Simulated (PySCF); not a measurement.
# C₄H₇NSi: core binding energies at several levels of theory, part 3 of 4

PySCF 2.14.0. Atoms count from 0. Earlier steps stand in the parts before.

## (7) X-ray photoelectron lines: HF, X2C

What the job is given:

```
{"job": {"kind": "xps", "xc": "HF"}, "charge": 0, "multiplicity": 1}
C     -1.103861     1.593156     0.453844
C     -0.601739     0.392188     0.132090
C     -1.388320    -0.881784     0.236817
Si     1.160338     0.302767    -0.487881
C      2.097061    -0.894817     0.594058
N      2.633801    -1.653115     1.288623
H     -2.135848     1.704640     0.808935
H     -0.514284     2.512359     0.382988
H     -1.455479    -1.392301    -0.738290
H     -2.411028    -0.694852     0.597492
H     -0.902213    -1.589036     0.928963
H      1.843395     1.621441    -0.399009
H      1.254461    -0.254521    -1.867927
```

With the program's defaults for keys left out, this is: delta-SCF UKS HF, pcX-2 on the ionised atom, pcseg-1 elsewhere, spin-free X2C.

The program printed:

```text
ground state, core basis on atom 0 (C), 154 functions
  cycle   1  E = -499.39406663  |g| = 5.18e-01
  cycle   2  E = -499.46184332  |g| = 3.93e-01
  cycle   3  E = -499.49488459  |g| = 8.96e-02
  cycle   4  E = -499.49794167  |g| = 1.74e-02
  cycle   5  E = -499.49805455  |g| = 5.19e-03
  cycle   6  E = -499.49806504  |g| = 2.31e-03
  cycle   7  E = -499.49806673  |g| = 7.00e-04
  cycle   8  E = -499.49806690  |g| = 1.61e-04
  E(ground) = -499.49806690 Eh
hole in C 1s of atom 0
  cycle   1  E = -488.23499123  |g| = 1.49e+00
  cycle   2  E = -488.55616087  |g| = 8.75e-01
  cycle   3  E = -488.80947958  |g| = 1.23e-01
  cycle   4  E = -488.81754538  |g| = 4.06e-02
  cycle   5  E = -488.81891030  |g| = 2.26e-02
  cycle   6  E = -488.82012599  |g| = 1.62e-02
  cycle   7  E = -488.82076930  |g| = 1.20e-02
  cycle   8  E = -488.82143033  |g| = 8.76e-03
  cycle   9  E = -488.82199952  |g| = 4.11e-03
  cycle  10  E = -488.82213027  |g| = 1.61e-03
  cycle  11  E = -488.82214110  |g| = 6.14e-04
  cycle  12  E = -488.82214205  |g| = 2.66e-04
  E(ion) = -488.82214205 Eh   <S^2> = 0.9033   hole on atom = 1.000   binding energy = 290.507 eV
ground state, core basis on atom 1 (C), 154 functions
  cycle   1  E = -499.50186705  |g| = 2.91e-02
  cycle   2  E = -499.50196522  |g| = 6.83e-03
  cycle   3  E = -499.50197381  |g| = 4.05e-03
  cycle   4  E = -499.50197774  |g| = 4.80e-04
  E(ground) = -499.50197774 Eh
hole in C 1s of atom 1
  cycle   1  E = -488.24487713  |g| = 1.50e+00
  cycle   2  E = -488.51820381  |g| = 9.44e-01
  cycle   3  E = -488.81813380  |g| = 1.44e-01
  cycle   4  E = -488.82793000  |g| = 4.42e-02
  cycle   5  E = -488.82933811  |g| = 2.45e-02
  cycle   6  E = -488.83038473  |g| = 1.95e-02
  cycle   7  E = -488.83158565  |g| = 1.54e-02
  cycle   8  E = -488.83312294  |g| = 1.25e-02
  cycle   9  E = -488.83457815  |g| = 7.19e-03
  cycle  10  E = -488.83502347  |g| = 2.35e-03
  cycle  11  E = -488.83503644  |g| = 9.18e-04
  cycle  12  E = -488.83504047  |g| = 5.66e-04
  cycle  13  E = -488.83504113  |g| = 3.06e-04
  E(ion) = -488.83504113 Eh   <S^2> = 1.0128   hole on atom = 1.000   binding energy = 290.262 eV
ground state, core basis on atom 2 (C), 154 functions
  cycle   1  E = -499.49657135  |g| = 2.53e-02
  cycle   2  E = -499.49663774  |g| = 6.24e-03
  cycle   3  E = -499.49664627  |g| = 2.78e-03
  cycle   4  E = -499.49664818  |g| = 4.52e-04
  E(ground) = -499.49664818 Eh
hole in C 1s of atom 2
  cycle   1  E = -488.24888953  |g| = 1.49e+00
  cycle   2  E = -488.60730729  |g| = 7.51e-01
  cycle   3  E = -488.79400618  |g| = 1.10e-01
  cycle   4  E = -488.79907343  |g| = 3.16e-02
  cycle   5  E = -488.79970919  |g| = 1.71e-02
  cycle   6  E = -488.80013133  |g| = 1.10e-02
  cycle   7  E = -488.80035561  |g| = 5.50e-03
  cycle   8  E = -488.80042296  |g| = 2.16e-03
  cycle   9  E = -488.80043553  |g| = 1.57e-03
  cycle  10  E = -488.80044408  |g| = 1.46e-03
  cycle  11  E = -488.80045704  |g| = 1.40e-03
  cycle  12  E = -488.80049139  |g| = 1.26e-03
  cycle  13  E = -488.80059183  |g| = 6.69e-04
  cycle  14  E = -488.80059726  |g| = 2.66e-04
  E(ion) = -488.80059726 Eh   <S^2> = 0.8120   hole on atom = 1.000   binding energy = 291.054 eV
ground state, core basis on atom 3 (Si), 165 functions
  cycle   1  E = -499.56646331  |g| = 7.36e-02
  cycle   2  E = -499.56668897  |g| = 8.41e-03
  cycle   3  E = -499.56670151  |g| = 4.59e-03
  cycle   4  E = -499.56670617  |g| = 1.42e-03
  cycle   5  E = -499.56670678  |g| = 4.56e-04
  E(ground) = -499.56670678 Eh
hole in Si 1s of atom 3
  cycle   1  E = -430.58375278  |g| = 4.32e+00
  cycle   2  E = -431.50911545  |g| = 1.02e+00
  cycle   3  E = -431.61896313  |g| = 1.84e-01
  cycle   4  E = -431.62840590  |g| = 1.08e-01
  cycle   5  E = -431.63355108  |g| = 1.17e-02
  cycle   6  E = -431.63364862  |g| = 4.35e-03
  cycle   7  E = -431.63367953  |g| = 2.23e-03
  cycle   8  E = -431.63368976  |g| = 1.34e-03
  cycle   9  E = -431.63369500  |g| = 9.65e-04
  cycle  10  E = -431.63369892  |g| = 8.29e-04
  cycle  11  E = -431.63370212  |g| = 7.86e-04
  cycle  12  E = -431.63370539  |g| = 7.67e-04
  cycle  13  E = -431.63371704  |g| = 7.05e-04
  cycle  14  E = -431.63375110  |g| = 4.79e-04
  cycle  15  E = -431.63376778  |g| = 2.45e-04
  E(ion) = -431.63376778 Eh   <S^2> = 0.7706   hole on atom = 1.000   binding energy = 1848.549 eV
hole in Si 2p of atom 3
  cycle   1  E = -495.29559216  |g| = 1.21e+00
  cycle   2  E = -495.56518472  |g| = 4.39e-01
  cycle   3  E = -495.60929698  |g| = 1.23e-01
  cycle   4  E = -495.61535081  |g| = 3.86e-02
  cycle   5  E = -495.61614692  |g| = 9.13e-03
  cycle   6  E = -495.61623655  |g| = 4.51e-03
  cycle   7  E = -495.61628146  |g| = 2.60e-03
  cycle   8  E = -495.61629814  |g| = 1.91e-03
  cycle   9  E = -495.61631049  |g| = 1.72e-03
  cycle  10  E = -495.61632273  |g| = 1.67e-03
  cycle  11  E = -495.61633980  |g| = 1.62e-03
  cycle  12  E = -495.61638733  |g| = 1.52e-03
  cycle  13  E = -495.61652352  |g| = 1.10e-03
  cycle  14  E = -495.61658481  |g| = 5.67e-04
  cycle  15  E = -495.61658318  |g| = 5.57e-04
  cycle  16  E = -495.61658964  |g| = 1.18e-04
  E(ion) = -495.61658964 Eh   <S^2> = 0.8129   hole on atom = 1.002   binding energy = 107.488 eV
  2p3/2 = 107.272 eV   2p1/2 = 107.866 eV
ground state, core basis on atom 4 (C), 154 functions
  cycle   1  E = -499.50325228  |g| = 3.13e-02
  cycle   2  E = -499.50337739  |g| = 8.53e-03
  cycle   3  E = -499.50338591  |g| = 6.61e-03
  cycle   4  E = -499.50339566  |g| = 6.75e-04
  cycle   5  E = -499.50339588  |g| = 1.98e-04
  E(ground) = -499.50339588 Eh
hole in C 1s of atom 4
  cycle   1  E = -488.24404652  |g| = 1.48e+00
  cycle   2  E = -488.44600475  |g| = 9.78e-01
  cycle   3  E = -488.74086378  |g| = 3.09e-01
  cycle   4  E = -488.77769026  |g| = 5.57e-02
  cycle   5  E = -488.78023496  |g| = 2.87e-02
  cycle   6  E = -488.78254251  |g| = 2.79e-02
  cycle   7  E = -488.78438286  |g| = 2.77e-02
  cycle   8  E = -488.78683479  |g| = 2.73e-02
  cycle   9  E = -488.77609817  |g| = 9.79e-02
  cycle  10  E = -488.79755700  |g| = 9.74e-03
  cycle  11  E = -488.79819685  |g| = 3.40e-03
  cycle  12  E = -488.79822416  |g| = 1.80e-03
  cycle  13  E = -488.79823588  |g| = 6.35e-04
  cycle  14  E = -488.79823790  |g| = 3.48e-04
  E(ion) = -488.79823790 Eh   <S^2> = 1.3403   hole on atom = 1.000   binding energy = 291.302 eV
ground state, core basis on atom 5 (N), 154 functions
  cycle   1  E = -499.51051618  |g| = 3.01e-02
  cycle   2  E = -499.51056730  |g| = 1.49e-02
  cycle   3  E = -499.51060466  |g| = 6.56e-03
  cycle   4  E = -499.51061358  |g| = 2.97e-04
  E(ground) = -499.51061358 Eh
hole in N 1s of atom 5
  cycle   1  E = -483.92054778  |g| = 1.82e+00
  cycle   2  E = -484.17949662  |g| = 1.24e+00
  cycle   3  E = -484.60197681  |g| = 2.23e-01
  cycle   4  E = -484.62117693  |g| = 5.67e-02
  cycle   5  E = -484.62344954  |g| = 2.78e-02
  cycle   6  E = -484.62543604  |g| = 2.28e-02
  cycle   7  E = -484.62729412  |g| = 1.87e-02
  cycle   8  E = -484.62989105  |g| = 1.16e-02
  cycle   9  E = -484.63023561  |g| = 2.40e-03
  cycle  10  E = -484.63024400  |g| = 1.01e-03
  cycle  11  E = -484.63024547  |g| = 3.37e-04
  E(ion) = -484.63024547 Eh   <S^2> = 1.0060   hole on atom = 1.000   binding energy = 404.915 eV
```

Run time: 41 s. Hardware: 1 thread of Arm Neoverse V2, shared host; peak memory 0.59 GiB.

Binding energies by hole, beside the orbital energy of the ground state; the difference holds orbital relaxation and, for a density functional, its self-interaction error:

| hole | stands for | environment | ΔSCF (eV; 2p as the shell's mean) | −ε (eV) | ⟨S²⟩ |
| --- | --- | --- | --- | --- | --- |
| C1s on C0 | C0 | terminal =CH2 carbon | 290.51 (doubtful) | 306.5 | 0.903 |
| C1s on C1 | C1 | fully substituted alkene carbon | 290.26 (doubtful) | 306.3 | 1.013 |
| C1s on C2 | C2 | allylic methyl carbon | 291.05 | 306.1 | 0.812 |
| Si1s on Si3 | Si3 | silicon bonded to 2 C, 2 H | 1848.55 | 1877.1 | 0.771 |
| Si2p on Si3 | Si3 | silicon bonded to 2 C, 2 H | 107.47 | 116.2 | 0.813 |
| C1s on C4 | C4 | nitrile carbon | 291.30 (doubtful) | 306.4 | 1.340 |
| N1s on N5 | N5 | nitrile nitrogen | 404.92 (doubtful) | 424.2 | 1.006 |

Doubtful: the ion did not converge, its hole moved, or its ⟨S²⟩ is well above 0.75.

With the spin-orbit splitting: Si3 2p3/2 107.27, 2p1/2 107.87 eV. The table gives each 2p level as the mean over the whole 2p shell (two parts 2p3/2, one part 2p1/2), which differs a little from the single hole in the log.

## (8) Core-electron binding energies: SCAN, X2C

Settings changed since step 7:

```diff
@@ -1,2 +1,2 @@
-{"job": {"kind": "xps", "xc": "HF"}, "charge": 0, "multiplicity": 1}
+{"job": {"kind": "xps", "basis": "pcX-1"}, "charge": 0, "multiplicity": 1}
 C     -1.103861     1.593156     0.453844
```

With the program's defaults for keys left out, this is: delta-SCF UKS SCAN, pcX-1 on the ionised atom, pcseg-1 elsewhere, spin-free X2C.

The program printed:

```text
ground state, core basis on atom 0 (C), 133 functions
  cycle   1  E = -501.25625625  |g| = 4.89e-01
  cycle   2  E = -501.10003558  |g| = 9.13e-01
  cycle   3  E = -501.29516674  |g| = 3.37e-01
  cycle   4  E = -501.32214246  |g| = 4.40e-02
  cycle   5  E = -501.32251464  |g| = 2.47e-02
  cycle   6  E = -501.32265479  |g| = 1.00e-02
  cycle   7  E = -501.32268111  |g| = 2.75e-03
  cycle   8  E = -501.32268378  |g| = 7.25e-04
  cycle   9  E = -501.32268118  |g| = 1.53e-04
  E(ground) = -501.36388629 Eh
hole in C 1s of atom 0
  cycle   1  E = -490.05698477  |g| = 1.50e+00
  cycle   2  E = -487.91098256  |g| = 2.21e+00
  cycle   3  E = -490.00311249  |g| = 1.07e+00
  cycle   4  E = -490.47274916  |g| = 5.98e-01
  cycle   5  E = -490.58629200  |g| = 3.22e-01
  cycle   6  E = -490.63319412  |g| = 1.23e-01
  cycle   7  E = -490.64027340  |g| = 2.32e-02
  cycle   8  E = -490.64057008  |g| = 7.94e-03
  cycle   9  E = -490.64061911  |g| = 2.81e-03
  cycle  10  E = -490.64063017  |g| = 1.53e-03
  cycle  11  E = -490.64063371  |g| = 8.07e-04
  cycle  12  E = -490.64063477  |g| = 3.41e-04
  E(ion) = -490.68097101 Eh   <S^2> = 0.7857   hole on atom = 1.000   binding energy = 290.697 eV
ground state, core basis on atom 1 (C), 133 functions
  cycle   1  E = -501.32218587  |g| = 6.07e-02
  cycle   2  E = -501.31858318  |g| = 1.29e-01
  cycle   3  E = -501.32305028  |g| = 1.08e-02
  cycle   4  E = -501.32305847  |g| = 1.08e-02
  cycle   5  E = -501.32308064  |g| = 3.65e-03
  cycle   6  E = -501.32308690  |g| = 6.09e-04
  cycle   7  E = -501.32308747  |g| = 1.43e-04
  E(ground) = -501.36424731 Eh
hole in C 1s of atom 1
  cycle   1  E = -490.05257289  |g| = 1.52e+00
  cycle   2  E = -486.77097640  |g| = 2.47e+00
  cycle   3  E = -489.73029848  |g| = 1.27e+00
  cycle   4  E = -490.52295856  |g| = 4.96e-01
  cycle   5  E = -490.56775755  |g| = 3.70e-01
  cycle   6  E = -490.62778853  |g| = 1.38e-01
  cycle   7  E = -490.63743269  |g| = 2.96e-02
  cycle   8  E = -490.63797113  |g| = 9.62e-03
  cycle   9  E = -490.63808509  |g| = 5.13e-03
  cycle  10  E = -490.63816977  |g| = 3.37e-03
  cycle  11  E = -490.63820423  |g| = 2.27e-03
  cycle  12  E = -490.63822179  |g| = 1.35e-03
  cycle  13  E = -490.63822942  |g| = 5.57e-04
  cycle  14  E = -490.63823039  |g| = 2.05e-04
  E(ion) = -490.67845533 Eh   <S^2> = 0.8253   hole on atom = 1.000   binding energy = 290.775 eV
ground state, core basis on atom 2 (C), 133 functions
  cycle   1  E = -501.32189427  |g| = 4.45e-02
  cycle   2  E = -501.32103968  |g| = 7.10e-02
  cycle   3  E = -501.32227499  |g| = 1.64e-02
  cycle   4  E = -501.32233809  |g| = 7.33e-03
  cycle   5  E = -501.32234149  |g| = 5.55e-03
  cycle   6  E = -501.32234795  |g| = 3.68e-04
  E(ground) = -501.36320256 Eh
hole in C 1s of atom 2
  cycle   1  E = -490.06507903  |g| = 1.50e+00
  cycle   2  E = -489.42859200  |g| = 1.76e+00
  cycle   3  E = -490.51446011  |g| = 4.69e-01
  cycle   4  E = -490.51014154  |g| = 4.60e-01
  cycle   5  E = -490.61349964  |g| = 1.39e-01
  cycle   6  E = -490.62049616  |g| = 6.68e-02
  cycle   7  E = -490.62271397  |g| = 1.05e-02
  cycle   8  E = -490.62277245  |g| = 4.73e-03
  cycle   9  E = -490.62279035  |g| = 1.43e-03
  cycle  10  E = -490.62279302  |g| = 7.74e-04
  cycle  11  E = -490.62279452  |g| = 4.43e-04
  E(ion) = -490.66275025 Eh   <S^2> = 0.7680   hole on atom = 1.000   binding energy = 291.174 eV
ground state, core basis on atom 3 (Si), 145 functions
  cycle   1  E = -501.41987203  |g| = 1.83e-01
  cycle   2  E = -501.41961233  |g| = 5.56e-02
  cycle   3  E = -501.41881138  |g| = 7.51e-02
  cycle   4  E = -501.42001604  |g| = 3.31e-02
  cycle   5  E = -501.42026106  |g| = 7.95e-03
  cycle   6  E = -501.42027353  |g| = 2.89e-03
  cycle   7  E = -501.42027689  |g| = 1.56e-04
  E(ground) = -501.41926713 Eh
hole in Si 1s of atom 3
  cycle   1  E = -432.45908900  |g| = 4.35e+00
  cycle   2  E = -432.13131176  |g| = 2.31e+00
  cycle   3  E = -432.04553700  |g| = 1.62e+00
  cycle   4  E = -433.24322801  |g| = 7.55e-01
  cycle   5  E = -433.47694669  |g| = 2.66e-01
  cycle   6  E = -433.50864674  |g| = 1.07e-01
  cycle   7  E = -433.51413946  |g| = 4.74e-02
  cycle   8  E = -433.51528468  |g| = 1.43e-02
  cycle   9  E = -433.51539774  |g| = 3.91e-03
  cycle  10  E = -433.51540603  |g| = 1.43e-03
  cycle  11  E = -433.51540783  |g| = 3.87e-04
  E(ion) = -433.52299853 Eh   <S^2> = 0.7522   hole on atom = 1.000   binding energy = 1847.552 eV
hole in Si 2p of atom 3
  cycle   1  E = -497.11455327  |g| = 1.23e+00
  cycle   2  E = -496.63723152  |g| = 1.35e+00
  cycle   3  E = -497.00116438  |g| = 9.32e-01
  cycle   4  E = -497.41414870  |g| = 2.18e-01
  cycle   5  E = -497.43041007  |g| = 1.06e-01
  cycle   6  E = -497.43574552  |g| = 4.60e-02
  cycle   7  E = -497.43685382  |g| = 1.51e-02
  cycle   8  E = -497.43697353  |g| = 4.06e-03
  cycle   9  E = -497.43698215  |g| = 1.47e-03
  cycle  10  E = -497.43698453  |g| = 3.35e-04
  E(ion) = -497.44770017 Eh   <S^2> = 0.7516   hole on atom = 1.002   binding energy = 108.072 eV
  2p3/2 = 107.827 eV   2p1/2 = 108.449 eV
ground state, core basis on atom 4 (C), 133 functions
  cycle   1  E = -501.31987916  |g| = 5.01e-02
  cycle   2  E = -501.31861380  |g| = 9.01e-02
  cycle   3  E = -501.32012929  |g| = 3.65e-02
  cycle   4  E = -501.32045959  |g| = 5.35e-03
  cycle   5  E = -501.32046032  |g| = 3.92e-03
  cycle   6  E = -501.32046514  |g| = 6.72e-04
  cycle   7  E = -501.32046560  |g| = 9.06e-05
  E(ground) = -501.36341372 Eh
hole in C 1s of atom 4
  cycle   1  E = -490.05423227  |g| = 1.50e+00
  cycle   2  E = -484.82164885  |g| = 2.66e+00
  cycle   3  E = -485.66273228  |g| = 2.05e+00
  cycle   4  E = -490.36099118  |g| = 7.43e-01
  cycle   5  E = -490.29453674  |g| = 6.51e-01
  cycle   6  E = -490.59299920  |g| = 1.19e-01
  cycle   7  E = -490.59673475  |g| = 9.25e-02
  cycle   8  E = -490.60134647  |g| = 3.51e-02
  cycle   9  E = -490.60207121  |g| = 1.21e-02
  cycle  10  E = -490.60224249  |g| = 6.22e-03
  cycle  11  E = -490.60232600  |g| = 3.81e-03
  cycle  12  E = -490.60237398  |g| = 2.23e-03
  cycle  13  E = -490.60238556  |g| = 7.50e-04
  cycle  14  E = -490.60238726  |g| = 3.58e-04
  E(ion) = -490.64328645 Eh   <S^2> = 0.8212   hole on atom = 1.000   binding energy = 291.710 eV
ground state, core basis on atom 5 (N), 133 functions
  cycle   1  E = -501.32259469  |g| = 8.30e-02
  cycle   2  E = -501.31025559  |g| = 2.48e-01
  cycle   3  E = -501.32393941  |g| = 1.43e-02
  cycle   4  E = -501.32398260  |g| = 5.72e-03
  cycle   5  E = -501.32398970  |g| = 3.35e-03
  cycle   6  E = -501.32399200  |g| = 3.67e-04
  E(ground) = -501.36356622 Eh
hole in N 1s of atom 5
  cycle   1  E = -485.73461779  |g| = 1.84e+00
  cycle   2  E = -481.36249510  |g| = 2.76e+00
  cycle   3  E = -482.34713381  |g| = 1.88e+00
  cycle   4  E = -486.34924505  |g| = 4.19e-01
  cycle   5  E = -486.26952555  |g| = 6.13e-01
  cycle   6  E = -486.42823926  |g| = 1.00e-01
  cycle   7  E = -486.43320963  |g| = 3.67e-02
  cycle   8  E = -486.43377885  |g| = 2.88e-02
  cycle   9  E = -486.43431550  |g| = 9.82e-03
  cycle  10  E = -486.43442648  |g| = 5.57e-03
  cycle  11  E = -486.43448230  |g| = 2.42e-03
  cycle  12  E = -486.43448784  |g| = 8.28e-04
  cycle  13  E = -486.43448866  |g| = 3.39e-04
  E(ion) = -486.47404645 Eh   <S^2> = 0.8195   hole on atom = 1.000   binding energy = 405.164 eV
```

Wall time 44 s (1 thread of Arm Neoverse V2, shared host); peak memory 0.53 GiB.

Binding energies by hole, beside the orbital energy of the ground state; the difference holds orbital relaxation and, for a density functional, its self-interaction error:

| hole | stands for | environment | ΔSCF (eV; 2p as the shell's mean) | −ε (eV) | ⟨S²⟩ |
| --- | --- | --- | --- | --- | --- |
| C1s on C0 | C0 | terminal =CH2 carbon | 290.70 | 274.2 | 0.786 |
| C1s on C1 | C1 | fully substituted alkene carbon | 290.78 | 274.3 | 0.825 |
| C1s on C2 | C2 | allylic methyl carbon | 291.17 | 274.0 | 0.768 |
| Si1s on Si3 | Si3 | silicon bonded to 2 C, 2 H | 1847.55 | 1794.3 | 0.752 |
| Si2p on Si3 | Si3 | silicon bonded to 2 C, 2 H | 108.03 | 97.2 | 0.752 |
| C1s on C4 | C4 | nitrile carbon | 291.71 | 274.2 | 0.821 |
| N1s on N5 | N5 | nitrile nitrogen | 405.16 | 386.0 | 0.820 |

With the spin-orbit splitting: Si3 2p3/2 107.83, 2p1/2 108.45 eV. The table gives each 2p level as the mean over the whole 2p shell (two parts 2p3/2, one part 2p1/2), which differs a little from the single hole in the log.

(Part 3 of 4 ends here.)
